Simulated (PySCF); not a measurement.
**C₅H₁₁AlFN: a tour of settings**

Which settings matter for C₅H₁₁AlFN (`C=C(F)[CH2][AlH][N](C)C`)?

The runs use PySCF 2.14.0, with density-fitted response routines of our own; the level of theory stands in each step. All values are computed, except where a source is named. Atoms count from 0, in the outputs and in this text.

## Step 1: The molecule as given

19 atoms, charge 0, multiplicity 1; geometry from: GFN2-xTB.

Bonds of the start (Å): C0–C1 1.32, C1–F2 1.44, C1–C3 1.46, C3–Al4 2.06, Al4–N5 1.80, N5–C6 1.45, N5–C7 1.45, C0–H8 1.07, C0–H9 1.08, C3–H10 1.10, C3–H11 1.09, Al4–H12 1.53, C6–H13 1.10, C6–H14 1.09, C6–H15 1.10, C7–H16 1.10, C7–H17 1.10, C7–H18 1.09.

## Step 2: TDDFT and polarisability: PBE0/def2-SVP

Job settings and geometry (Å):

```
{"job": {"kind": "uv", "xc": "PBE0", "basis": "def2-SVP", "nstates": 6, "ntriplets": 5, "tda": true, "scf": {"conv": 1e-06, "guess": "atom"}}, "charge": 0, "multiplicity": 1}
C      3.472466    -0.940045     0.614531
C      2.273478    -0.552312     0.237463
F      1.165466    -1.003066     1.043366
C      1.719583     0.350968    -0.770165
Al     0.208234     0.665234     0.590609
N     -1.500417     0.248696     0.228009
C     -2.476884     1.296823     0.449042
C     -2.112089    -0.970035    -0.266553
H      4.336707    -0.646953     0.048649
H      3.626561    -1.562042     1.477723
H      1.273176    -0.246738    -1.580247
H      2.501287     0.967149    -1.208015
H      0.499205     1.545026     1.813368
H     -2.977679     1.586492    -0.483107
H     -1.958984     2.168457     0.853744
H     -3.246647     0.985633     1.164153
H     -2.632200    -0.796928    -1.216809
H     -2.842548    -1.364450     0.450251
H     -1.338520    -1.722658    -0.423147
```

Level: TDA PBE0/def2-SVP, vertical, gas phase, core orbitals frozen in the response.

Launch:

```console
OMP_NUM_THREADS=1 python probes_run.py task.json out
```

This one command runs all jobs of the session in turn.

The program printed:

```text
final grid: 149624 points
cycle   1  E = -592.8907639592  dE =  2.101e+00  |g| = 1.268e+00  |ddm| = 4.551e+00
cycle   2  E = -592.4913664942  dE =  3.994e-01  |g| = 1.743e+00  |ddm| = 3.324e+00
cycle   3  E = -593.2768174387  dE = -7.855e-01  |g| = 3.725e-01  |ddm| = 2.435e+00
cycle   4  E = -593.3078963652  dE = -3.108e-02  |g| = 6.378e-02  |ddm| = 3.868e-01
cycle   5  E = -593.3088378217  dE = -9.415e-04  |g| = 2.338e-02  |ddm| = 8.543e-02
cycle   6  E = -593.3089580274  dE = -1.202e-04  |g| = 7.214e-03  |ddm| = 2.782e-02
cycle   7  E = -593.3089680961  dE = -1.007e-05  |g| = 2.233e-03  |ddm| = 7.801e-03
cycle   8  E = -593.3089690903  dE = -9.942e-07  |g| = 5.865e-04  |ddm| = 2.425e-03
converged SCF energy = -593.3089690903

Static polarisability (au): isotropic 86.052, principal 70.107 71.469 116.582

Singlet excitations
state   eV       nm        f      main configurations
  1   4.8631    254.9   0.05932   H->L 0.96
  2   5.3170    233.2   0.03559   H->L+1 0.95
  3   5.9365    208.9   0.00071   H->L+2 0.87, H->L+3 0.10
  4   6.3833    194.2   0.12617   H-1->L 0.47, H-1->L+1 0.45
  5   6.5408    189.6   0.12452   H-1->L+1 0.43, H-1->L 0.26, H->L+3 0.10
  6   6.6779    185.7   0.03574   H->L+3 0.74, H->L+2 0.09

Triplet excitations (Tamm-Dancoff, eV): 4.2661 4.5635 5.1081 5.7136 6.0339
```

It took 33 s on 1 thread of Arm Neoverse V1, shared host; peak memory 0.79 GiB.

Frontier orbitals and where they lie:

```tsv
orbital	eV	atoms
HOMO−3	-8.84	N5 19 %, C3 17 %, C1 15 %
HOMO−2	-8.51	H12 33 %, Al4 27 %, C1 10 %
HOMO−1	-7.13	C0 30 %, C3 28 %, Al4 13 %
HOMO	-5.72	N5 62 %, Al4 8 %, H15 4 %
LUMO	0.05	C0 34 %, C1 33 %, Al4 16 %
LUMO+1	0.66	Al4 52 %, C1 16 %, F2 6 %
LUMO+2	1.46	Al4 24 %, H10 10 %, C3 9 %
```

With each of the 6 states as a Gaussian band of 0.4 eV half-width at 1/e, the curve within the window shown has maxima at 250 nm (ε 2,900), 191 nm (ε 11,000) L/(mol cm). Beyond the last state computed it falls off for lack of states. The curve at chosen wavelengths:

```
 nm  ε (L/mol/cm)
178          2913
183          6642
187          9537
192         10867
196          9627
201          6481
205          4005
210          1936
214          1164
219           980
223          1187
228          1618
232          1982
237          2385
241          2644
246          2859
250          2915
255          2811
259          2588
264          2178
268          1796
273          1321
277           983
282           642
286           438
291           259
```

Leading natural transition orbitals of singlet state 4: the hole lies on C3 26 %; C0 19 %; H12 12 %; the particle on Al4 25 %; C1 14 %; H12 12 %.

Leading natural transition orbitals of singlet state 1: the hole lies on N5 62 %; the particle on C1 25 %; C0 20 %; Al4 14 %.

Further results of this job:

```tsv
property	computed
dipole moment (D)	1.71
polarisability (Å³)	12.75
HOMO–LUMO gap (eV)	5.77
−ε(HOMO) (eV)	5.72
```

The fields below are evaluated on a grid from the run's orbitals.

Frontier orbitals at PBE0/def2-SVP, with the share of their density that lies nearest to each atom:

```tsv
orbital	energy (eV)	lies on
HOMO	-5.72	N5 62 %
LUMO	0.05	C1 30 %; C0 23 %; Al4 9 %
```

ELF in a plane through or near 8 of the atoms.

Values, 10 rows by 14 columns:
```
0.00 0.00 0.00 0.00 0.00 0.00 0.00 0.00 0.00 0.00 0.00 0.00 0.00 0.00
0.00 0.00 0.00 0.00 0.00 0.00 0.08 0.07 0.00 0.02 0.00 0.00 0.00 0.00
0.00 0.00 0.00 0.00 0.00 0.02 0.84 0.88 0.03 0.99 0.22 0.00 0.00 0.00
0.00 0.00 0.01 0.08 0.06 0.04 0.54 0.48 0.08 1.00 0.30 0.01 0.00 0.00
0.00 0.00 0.85 0.74 0.74 0.40 0.16 0.67 0.66 0.29 0.72 0.08 0.00 0.00
0.00 0.02 0.94 0.75 0.86 0.41 0.14 0.36 0.43 0.42 0.06 0.01 0.00 0.00
0.00 0.00 0.12 0.59 0.81 0.15 0.10 0.04 0.57 0.31 0.12 0.00 0.00 0.00
0.00 0.00 0.00 0.13 0.26 0.00 0.00 0.99 0.99 0.43 0.10 0.00 0.00 0.00
0.00 0.00 0.00 0.00 0.00 0.00 0.00 0.39 0.49 0.01 0.00 0.00 0.00 0.00
0.00 0.00 0.00 0.00 0.00 0.00 0.00 0.00 0.00 0.00 0.00 0.00 0.00 0.00
```
The map spans 14.0 Å across and 9.3 Å up, centred on the molecule. Atoms in the plane (x, y in Å): C1 (-2.3, -0.1), Al4 (-0.1, 0.8), N5 (1.5, 0.0), C6 (2.7, 0.9), C7 (1.9, -1.4), H8 (-4.4, 0.0), H14 (2.3, 1.9), H18 (1.0, -2.0).

On the surface of density 0.002 e/bohr³ the electrostatic potential runs from -0.84 to 1.13 V.

## Step 3: Nuclear shieldings: OLYP/pcSseg-0

Same as in step 2 but for these lines:

```diff
@@ -1,2 +1,2 @@
-{"job": {"kind": "uv", "xc": "PBE0", "basis": "def2-SVP", "nstates": 6, "ntriplets": 5, "tda": true, "scf": {"conv": 1e-06, "guess": "atom"}}, "charge": 0, "multiplicity": 1}
+{"job": {"kind": "nmr", "xc": "OLYP", "basis": "pcSseg-0", "pop": true, "scf": {"aux": "def2-universal-jkfit"}}, "charge": 0, "multiplicity": 1}
 C      3.472466    -0.940045     0.614531
```

Level: GIAO OLYP/pcSseg-0 NMR shielding, non-relativistic, gas phase.

The program printed:

```text
final grid: 149624 points
cycle   1  E = -592.8484138469  dE =  5.495e-01  |g| = 6.731e-01  |ddm| = 4.457e+00
cycle   2  E = -592.5206424027  dE =  3.278e-01  |g| = 1.301e+00  |ddm| = 2.744e+00
cycle   3  E = -592.9459254713  dE = -4.253e-01  |g| = 2.694e-01  |ddm| = 2.138e+00
cycle   4  E = -592.9639002981  dE = -1.797e-02  |g| = 5.370e-02  |ddm| = 3.966e-01
cycle   5  E = -592.9643138299  dE = -4.135e-04  |g| = 3.300e-02  |ddm| = 1.027e-01
cycle   6  E = -592.9645833454  dE = -2.695e-04  |g| = 1.151e-02  |ddm| = 5.155e-02
cycle   7  E = -592.9646182565  dE = -3.491e-05  |g| = 3.213e-03  |ddm| = 1.700e-02
cycle   8  E = -592.9646210079  dE = -2.751e-06  |g| = 5.051e-04  |ddm| = 5.255e-03
cycle   9  E = -592.9646210765  dE = -6.856e-08  |g| = 2.678e-04  |ddm| = 9.906e-04
cycle  10  E = -592.9646210907  dE = -1.417e-08  |g| = 2.865e-05  |ddm| = 3.151e-04
cycle  11  E = -592.9646210909  dE = -1.776e-10  |g| = 1.662e-05  |ddm| = 5.476e-05
converged SCF energy = -592.9646210909

GIAO shielding tensors (ppm)
atom      isotropic    diamagn.    paramagn.     s11        s22        s33       span
  0 C       95.724     254.388    -158.664      4.940    122.130    160.102    155.163
  1 C        4.060     270.049    -265.989    -78.957     27.679     63.458    142.416
  2 F      262.090     477.530    -215.440    196.374    223.742    366.154    169.780
  3 C      166.260     258.630     -92.370    145.585    160.170    193.026     47.441
  4 Al     411.847     792.996    -381.150    372.773    415.328    447.440     74.667
  5 N      223.979     327.492    -103.513    181.720    236.582    253.634     71.914
  6 C      146.042     243.045     -97.003    118.245    135.771    184.110     65.864
  7 C      145.800     244.244     -98.444    118.815    134.081    184.505     65.690
  8 H       28.797      28.624       0.173     26.748     27.290     32.352      5.604
  9 H       28.374      29.411      -1.037     25.035     26.597     33.489      8.454
 10 H       31.076      32.408      -1.333     27.975     29.163     36.089      8.114
 11 H       31.302      34.245      -2.943     26.852     29.937     37.118     10.266
 12 H       28.575      31.095      -2.520     24.726     26.983     34.015      9.290
 13 H       30.782      28.974       1.809     26.177     28.728     37.442     11.266
 14 H       30.135      29.218       0.918     24.828     29.081     36.497     11.669
 15 H       30.744      29.226       1.518     26.369     28.068     37.794     11.425
 16 H       30.683      29.992       0.691     26.655     28.088     37.306     10.652
 17 H       30.758      30.204       0.554     26.603     28.270     37.402     10.799
 18 H       30.136      30.331      -0.195     24.539     29.961     35.907     11.368
```

Run time: 25 s. Hardware: 1 thread of Arm Neoverse V1, shared host; peak memory 0.56 GiB.

The references, computed at this level on geometries of the same kind, shield at (ppm): ¹H TMS 33.33, ¹³C TMS 190.0, ¹⁹F CFCl3 139.5, ¹⁵N NH3 263.3. Their shielding less the atom's gives the shift. The references are single molecules in the gas phase, so shifts against H2O, NH3, PH3, H3PO4 or CFCl3 are not on the usual liquid scales and can be off by tens of ppm. Atoms listed in one row are averaged.

```tsv
atoms	environment	σ (ppm)	δ (ppm)
C1	fully substituted alkene carbon	4.1	186.0
C0	terminal =CH2 carbon	95.7	94.3
C6, C7	methyl carbon bonded to N	145.9	44.1
C3	allylic sp3 CH2 bonded to Al	166.3	23.8
H9	hydrogen on a terminal =CH2 carbon	28.37	4.96
H12		28.57	4.76
H8	hydrogen on a terminal =CH2 carbon	28.80	4.53
H13, H14, H15, H16, H17, H18	hydrogen on a methyl carbon bonded to N	30.54	2.79
H10, H11	hydrogen on an allylic sp3 CH2 bonded to Al	31.19	2.14
F2		262.1	-122.6
Al4		411.8	–
N5	nitrogen bonded to 2 C, Al	224.0	39.4
```

Charges from the same density, by scheme (e):

```tsv
atoms	Mulliken	IAO	Hirshfeld	ESP fit
C0	-0.34	-0.35	-0.11	-0.72
C1	0.12	0.23	0.09	0.59
F2	-0.34	-0.23	0.00	-0.21
C3	-0.89	-0.63	-0.20	-0.97
Al4	1.36	0.90	0.41	0.91
N5	-1.04	-0.52	-0.22	-0.30
C6, C7	-0.30	-0.28	-0.05	-0.43
```

Mayer bond orders: C0–C1 1.92, C1–F2 0.64, C1–C3 1.02, C3–Al4 0.42, Al4–N5 0.73, N5–C6 0.90, N5–C7 0.91.

(Part 1 of 3 ends here.)
